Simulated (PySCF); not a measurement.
# YBr3 (SMILES [Br][Y]([Br])[Br]): levels of theory compared

We compute a comparison of 6 runs (HF/STO-3G, HF/def2-SVP, HF/def2-SVPD, PBE0/STO-3G, PBE0/def2-SVP, CCSD/def2-SVP) of YBr3. 

The results are computed with PySCF 2.14.0.

## 1. Starting point

YBr3 has 4 atoms, charge 0, and is taken as a singlet. As SMILES, `[Br][Y]([Br])[Br]`. Geometry: a GFN2-xTB relaxation, a rough one for these elements and not checked as a minimum.

Bond lengths: Y1–Br2 2.594 Å, Y1–Br3 2.594 Å, Y1–Br4 2.594 Å. Angles: Br2–Y1–Br3 93.4°, Br2–Y1–Br4 93.4°, Br3–Y1–Br4 93.4°.

## 2. Energy and forces at HF/STO-3G (run 1)

Input file geometry.xyz:

```xyz
4

Y     -0.004900     0.005140     1.054580
Br     2.181550    -0.023380    -0.341450
Br    -1.069330     1.896950    -0.365790
Br    -1.107320    -1.878710    -0.347340
```

Input file run.py:

```python
import pyscf.grad
from pyscf import gto

system = gto.M(
    atom='geometry.xyz',
    max_memory=1860,
    basis='sto-3g',
    verbose=4,
)

myscf = system.RHF()
myscf.conv_tol = 1e-10
myscf.kernel()
if not myscf.converged:
    myscf = myscf.newton().run(myscf.mo_coeff, myscf.mo_occ)

e_final = myscf.e_tot
print('E = %.10f Eh' % e_final)
grad = myscf.Gradients().kernel()
myscf.analyze()
```

Started as:

```
$ OMP_NUM_THREADS=1 python run.py
```

The log of the run:

```text
PySCF version 2.14.0

[... 92 lines left out ...]
MO #6   energy= -87.8642174388966  occ= 2
[... 14 lines left out ...]
MO #21  energy= -19.3021182705238  occ= 2
[... 14 lines left out ...]
MO #36  energy= -6.84110028564443  occ= 2
[... 14 lines left out ...]
MO #51  energy= -2.19935089312859  occ= 2
[... 14 lines left out ...]
MO #66  energy= -0.359850070230596 occ= 2
[... 14 lines left out ...]
MO #81  energy= 0.51195542490514   occ= 0
[... 88 lines left out ...]
Dipole moment(X, Y, Z, Debye): -0.03639,  0.03799,  7.81436
```

Run time: 26 s. Hardware: 1 thread of Intel Xeon at 2.70GHz, shared host; peak memory 0.16 GiB.

## 3. Energy and gradient at HF/def2-SVP (core potential) (run 2)

Input file run.py:

```python
# YBr3
import pyscf.grad
from pyscf import gto

mol = gto.Mole()
mol.atom = '''
Y     -0.009260     0.009713     1.992867
Br     4.122532    -0.044182    -0.645247
Br    -2.020741     3.584716    -0.691243
Br    -2.092532    -3.550247    -0.656377
'''
mol.ecp = {'Y': 'def2-svp'}
mol.verbose = 4
mol.spin = 0
mol.unit = 'bohr'
mol.basis = 'def2-svp'
mol.max_memory = 1860
mol.build()

myscf = mol.RHF()
myscf.conv_tol = 1e-10
myscf.kernel()
if not myscf.converged:
    myscf = myscf.newton().run(myscf.mo_coeff, myscf.mo_occ)

e_tot = myscf.e_tot
print('Final energy', e_tot)
grad = myscf.Gradients().kernel()
myscf.analyze()
```

Started as:

```
$ OMP_NUM_THREADS=1 python run.py
```

The log of the run:

```text
PySCF version 2.14.0

[... 92 lines left out ...]
MO #12  energy= -58.4763371244098  occ= 2
[... 22 lines left out ...]
MO #35  energy= -3.14913422330688  occ= 2
[... 22 lines left out ...]
MO #58  energy= -0.37766645626649  occ= 2
[... 22 lines left out ...]
MO #81  energy= 0.634024955683283  occ= 0
[... 22 lines left out ...]
MO #104 energy= 1.06981197514543   occ= 0
[... 22 lines left out ...]
MO #127 energy= 30.2976279928025   occ= 0
[... 134 lines left out ...]
Dipole moment(X, Y, Z, Debye): -0.04424,  0.04605,  9.40940
```

Wall time 41 s (1 thread of Intel Xeon at 2.70GHz, shared host); peak memory 0.37 GiB.

Runs 3 to 5 aren't shown in full; the table further down has their settings and results.

## 4. A single-point energy at CCSD/def2-SVP (core potential) (run 6)

Input file run.py:

```python
from pyscf import gto, cc

system = gto.Mole()
system.atom = '''
Y     -0.009260     0.009713     1.992867
Br     4.122532    -0.044182    -0.645247
Br    -2.020741     3.584716    -0.691243
Br    -2.092532    -3.550247    -0.656377
'''
system.charge = 0
system.max_memory = 1860
system.ecp = {'Y': 'def2-svp'}
system.unit = 'bohr'
system.basis = 'def2-svp'
system.spin = 0
system.verbose = 3
system.build()

mf = system.RHF()
mf.conv_tol = 1e-10
mf.kernel()
if not mf.converged:
    mf = mf.newton().run(mf.mo_coeff, mf.mo_occ)

mycc = cc.CCSD(mf, frozen=27)
mycc.kernel()
e_tot = mycc.e_tot
print('E = %.10f Eh' % e_tot)
dip = mf.dip_moment()
pop, q = mf.mulliken_pop()
```

Started as:

```
$ OMP_NUM_THREADS=1 python run.py
```

The log of the run:

```text
converged SCF energy = -7754.44364823191
[... 2 lines left out ...]
Dipole moment(X, Y, Z, Debye): -0.04424,  0.04605,  9.40940
[... 132 lines left out ...]
charge of    3Br =     -0.40483
```

It took 2.4 min on 1 thread of Intel Xeon at 2.70GHz, shared host; peak memory 1.2 GiB.

## 5. Overview of the runs

| run | level | core potential | integration grid | task | energy (Eh) | dipole moment (D) of the reference | HOMO energy (eV) | LUMO energy (eV) | wall time |
| --- | --- | --- | --- | --- | --- | --- | --- | --- | --- |
| 1 | HF/STO-3G | – | – | gradient | -10886.284101 | 7.81 | -8.05 | -0.92 | 26 s |
| 2 | HF/def2-SVP (core potential) | def2-svp | – | gradient | -7754.443648 | 9.41 | -10.28 | -1.26 | 41 s |
| 3 | HF/def2-SVPD (core potential) | def2-svp | – | gradient | -7754.451975 | 9.04 | -10.36 | -1.31 | 71 s |
| 4 | PBE0/STO-3G | – | 5 | gradient | -10891.415423 | 4.69 | -5.71 | -2.95 | 37 s |
| 5 | PBE0/def2-SVP (core potential) | def2-svp | 5 | gradient | -7759.187854 | 7.83 | -7.60 | -2.82 | 86 s |
| 6 | CCSD/def2-SVP (core potential) | def2-svp | – | energy | -7755.305673 | 9.41 | -10.28 | -1.26 | 2.4 min |

## 6. What came out

| quantity | value |
| --- | --- |
| run 6: total energy | -7755.30567 Eh |
| run 6: dipole moment (Hartree–Fock density) | 9.41 D |
| run 6: HOMO energy (Hartree–Fock orbitals) | -10.28 eV |
| run 6: LUMO energy (Hartree–Fock orbitals) | -1.26 eV |
| run 6: HOMO–LUMO gap (Hartree–Fock orbitals) | 9.02 eV |
| run 6: correlation energy (27 core orbitals frozen) | -862.0 mEh |
| run 6: T1 diagnostic | 0.011 |

Among the runs that give it from their own density at one geometry, the dipole moment runs from 4.69 D (PBE0/STO-3G) to 9.41 D (HF/def2-SVP). The two ends differ in method and basis and treatment of relativity. Among the like runs compared (one geometry, species and surroundings), the HOMO–LUMO gap runs from 2.77 eV (PBE0/STO-3G) to 9.05 eV (HF/def2-SVPD). Some runs of one species differ in core potentials or relativity; totals across that change don't compare. In runs 1, 4 the basis is minimal, so dipoles, gaps and forces are rough. In runs 1, 4 relativity is left out where basis or elements ask for it. All runs together took 6.8 min, the longest 2.4 min.
